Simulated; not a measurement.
# HfBr2F2: what a guessed cell relaxes into

Aim: relax a trial structure of HfBr2F2 and see where it ends.

Method: DFT PBE, scalar-relativistic, plane waves, PAW.

**1. The starting structure**

It takes space group Fmmm (No. 69, orthorhombic). Conventional cell: a = 5.542 Å, b = 5.569 Å, c = 13.373 Å, α = 90.00°, β = 90.00°, γ = 90.00°. Hf (site symmetry mmm) is surrounded by 8 Br at 3.37 to 3.38 Å. Br (site symmetry mm2) has 4 F at 2.43 Å and 4 Hf at 3.37 to 3.38 Å as nearest neighbours. F (site symmetry 222) is surrounded by 4 Br at 2.43 Å and 4 F at 2.77 to 2.78 Å.

Structure file:

```cif
data_structure
_symmetry_space_group_name_H-M 'Fmmm'
_symmetry_Int_Tables_number 69
_cell_length_a 5.5420
_cell_length_b 5.5694
_cell_length_c 13.3727
_cell_angle_alpha 90.000
_cell_angle_beta 90.000
_cell_angle_gamma 90.000
_cell_volume 412.75
loop_
_atom_site_label
_atom_site_type_symbol
_atom_site_symmetry_multiplicity
_atom_site_Wyckoff_symbol
_atom_site_fract_x
_atom_site_fract_y
_atom_site_fract_z
_atom_site_occupancy
Hf1 Hf 4 b 0.50000 0.00000 0.00000 1
Br1 Br 8 i 0.00000 0.00000 0.14280 1
F1 F 8 f 0.75000 0.75000 0.25000 1
```

The cell is invented: species swapped into a database cell of KCu2Se2 (Fmmm, No. 69), with Hf on the K sites, F on the Cu sites and Br on the Se sites. The dimensions are guesses.

**2. A first look at the guess**

input.yaml reads:

```yaml
crystal:
  lattice:
    - [0.0, 2.78470334, 6.68632623]
    - [2.77098059, 0.0, 6.68632623]
    - [2.77098059, 2.78470334, 0.0]
  atoms:
    - { symbol: Hf, position: [0.5, 0.5, 0.5] }
    - { symbol: Br, position: [0.1428, 0.1428, 0.8572] }
    - { symbol: Br, position: [0.8572, 0.8572, 0.1428] }
    - { symbol: F, position: [0.25, 0.25, 0.25] }
    - { symbol: F, position: [0.75, 0.75, 0.75] }
basis:
  ecutwfc: 420
kpoints:
  mp_grid: { grid: [4, 4, 4] }
hamiltonian:
  xc: pbe
scf:
  occupations: { method: gaussian, width: 0.1 }
  lower_state_search: "off"
output:
  forces: true
  stress: true
  eigenvalues: true
```

Started as:

```
dft run input.yaml --threads 1 --pin off --max-ram 2560MiB --backend cpu --events-out ev --progress --plain --runs-dir out
```

The log of the run, shortened:

```text
Warning: RAYON_NUM_THREADS=1 ignored (pool sized by the plan → 1); use --threads N
[...]
Pseudopotentials: kind: paw
Pseudopotential: Hf, paw, valence charge 26, recommended cutoff 420 eV (normal), Hf.paw
Pseudopotential: Br, paw, valence charge 7, recommended cutoff 420 eV (normal), Br.paw
Pseudopotential: F, paw, valence charge 7, recommended cutoff 420 eV (normal), F.paw
Functional definition: PBE
[...]
Crystal: 5 atoms, lattice volume = 103.188 Å³
Basis set: ecut = 420 eV, 2035 PW (Γ), exchange–correlation on 100×100×54 points (8 copies of the dense FFT grid, shifted against one another)
Bands: 33, of which v1, the nominal top of the filled ones, is band 27 counted from 1 (26 counted from 0)
Symmetry: 8 space group operations
[...]
SCF converged after 11 iterations
Free energy (F): -22899.464481 eV
[...]
E sigma→0 (E₀):  -22899.453641 eV
Entropy (-TS):   -0.021681 eV (-4.336 meV/atom)
Fermi energy:    7.159414 eV
[...]
--- Forces (eV/Å), atoms counted from 1 ---
  atom   1  Hf     0.00000000     0.00000000     0.00000000
  atom   2  Br     0.00000000     0.00000000    -3.66060547
  atom   3  Br     0.00000000     0.00000000     3.66060547
  atom   4  F      0.00000000     0.00000000     0.00000000
  atom   5  F     -0.00000000     0.00000000     0.00000000
[...]
--- Stress (GPa, compression-positive) ---
       -8.379584       0.000000       0.000000
        0.000000      -8.271709       0.000000
        0.000000       0.000000      -6.446254
  P = ⅓ Tr σ = -7.6992 GPa (-76.992 kbar)
--- Band table (eV; the first three rows and the last of 18) ---
[...]
```

It took 4.5 s on 1 thread of Intel Xeon Platinum 8488C (Sapphire Rapids), shared host; peak memory 0.46 GiB.

From the probe: pressure -7.7 GPa, largest force 3.66 eV/Å, gap on this mesh none (metal). A cheap, loose relaxation comes first.

[end of part 1 of 3]
